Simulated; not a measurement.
# Ta4Al3O16: the cost of one run

Program: an electronic-structure code. Level of theory: DFT PBE, plane waves, PAW, scalar-relativistic, no spin polarisation. These are calculated values, not measurements.

## 1. The starting structure

The cell holds 23 atoms (Al3O16Ta4): a = 7.658 Å, b = 6.444 Å, c = 6.540 Å, α = 73.09°, β = 90.00°, γ = 107.28°.

The empty site lies at (3.36, 1.90, 1.14) Å, and Al3 starts at (2.80, 0.00, -1.11) Å. All atoms were shaken by about 0.02 Å to break the symmetry.

Its coordinates follow in the input file.

## 2. Relaxing the ends and the band

crystal.atoms is the first end and neb.final_atoms the second, which differs in Al3 alone.

Contents of input.yaml:

```yaml
crystal:
  lattice:
    - [3.1e-07, 7.658142, 1.0e-07]
    - [6.15277792, -1.91453575, -2.0e-08]
    - [1.992618, 0.0, -6.22867]
  atoms:
    - { symbol: Ta, position: [0.05469004, 0.20567405, 0.77152972] }
    - { symbol: Ta, position: [0.44689298, 0.79163399, 0.22827091] }
    - { symbol: Al, position: [0.09897816, 0.39792155, 0.17747906] }
    - { symbol: O, position: [0.0707057, 0.28071721, 0.47663445] }
    - { symbol: O, position: [0.42805053, 0.71421728, 0.5228484] }
    - { symbol: O, position: [0.1315326, 0.5235729, 0.86083452] }
    - { symbol: O, position: [0.36734319, 0.47320677, 0.13974475] }
    - { symbol: O, position: [0.02877902, 0.11811176, 0.13206813] }
    - { symbol: O, position: [0.47352396, 0.88480583, 0.86868129] }
    - { symbol: O, position: [0.32579527, 0.28176705, 0.7993942] }
    - { symbol: O, position: [0.18200095, 0.72193639, 0.19662342] }
    - { symbol: Ta, position: [0.55163451, 0.20854304, 0.77182183] }
    - { symbol: Ta, position: [0.95013047, 0.78760759, 0.23014113] }
    - { symbol: Al, position: [0.60012722, 0.39700132, 0.1833255] }
    - { symbol: Al, position: [0.90197275, 0.59932753, 0.8178698] }
    - { symbol: O, position: [0.57257343, 0.27986785, 0.48154109] }
    - { symbol: O, position: [0.93210675, 0.72423663, 0.52293535] }
    - { symbol: O, position: [0.62730587, 0.51898461, 0.85600675] }
    - { symbol: O, position: [0.86982891, 0.47792887, 0.13474926] }
    - { symbol: O, position: [0.52874731, 0.11420593, 0.14123904] }
    - { symbol: O, position: [0.96882734, 0.88335, 0.86282138] }
    - { symbol: O, position: [0.8204669, 0.28263647, 0.79771572] }
    - { symbol: O, position: [0.68034309, 0.72445935, 0.20088964] }
kpoints:
  mp_grid: { grid: [2, 3, 2] }
magnetization:
  spin_polarized: false
scf:
  occupations: { method: gaussian, width: 0.1 }
hamiltonian:
  pseudopotentials: { kind: paw }
  xc: pbe
basis:
  ecutwfc: 420
neb:
  images: 3
  relax_end_points: true
  climbing: true
  f_tol: 0.1
  max_iterations: 40
  order_check: false
  final_atoms:
    - { symbol: Ta, position: [0.05469004, 0.20567405, 0.77152972] }
    - { symbol: Ta, position: [0.44689298, 0.79163399, 0.22827091] }
    - { symbol: Al, position: [0.39900436, 0.60593327, -0.18276853] }
    - { symbol: O, position: [0.0707057, 0.28071721, 0.47663445] }
    - { symbol: O, position: [0.42805053, 0.71421728, 0.5228484] }
    - { symbol: O, position: [0.1315326, 0.5235729, 0.86083452] }
    - { symbol: O, position: [0.36734319, 0.47320677, 0.13974475] }
    - { symbol: O, position: [0.02877902, 0.11811176, 0.13206813] }
    - { symbol: O, position: [0.47352396, 0.88480583, 0.86868129] }
    - { symbol: O, position: [0.32579527, 0.28176705, 0.7993942] }
    - { symbol: O, position: [0.18200095, 0.72193639, 0.19662342] }
    - { symbol: Ta, position: [0.55163451, 0.20854304, 0.77182183] }
    - { symbol: Ta, position: [0.95013047, 0.78760759, 0.23014113] }
    - { symbol: Al, position: [0.60012722, 0.39700132, 0.1833255] }
    - { symbol: Al, position: [0.90197275, 0.59932753, 0.8178698] }
    - { symbol: O, position: [0.57257343, 0.27986785, 0.48154109] }
    - { symbol: O, position: [0.93210675, 0.72423663, 0.52293535] }
    - { symbol: O, position: [0.62730587, 0.51898461, 0.85600675] }
    - { symbol: O, position: [0.86982891, 0.47792887, 0.13474926] }
    - { symbol: O, position: [0.52874731, 0.11420593, 0.14123904] }
    - { symbol: O, position: [0.96882734, 0.88335, 0.86282138] }
    - { symbol: O, position: [0.8204669, 0.28263647, 0.79771572] }
    - { symbol: O, position: [0.68034309, 0.72445935, 0.20088964] }
```

Started as:

```sh
dft run input.yaml --threads 4 --pin off --max-ram 8192MiB --backend cpu --events-out ev --progress --plain --runs-dir out
```

**Question.** How long does this run take on 4 threads of Arm Neoverse V1, shared host, and how much memory does it need?

About 10 min, with a peak of 1.7 GiB.
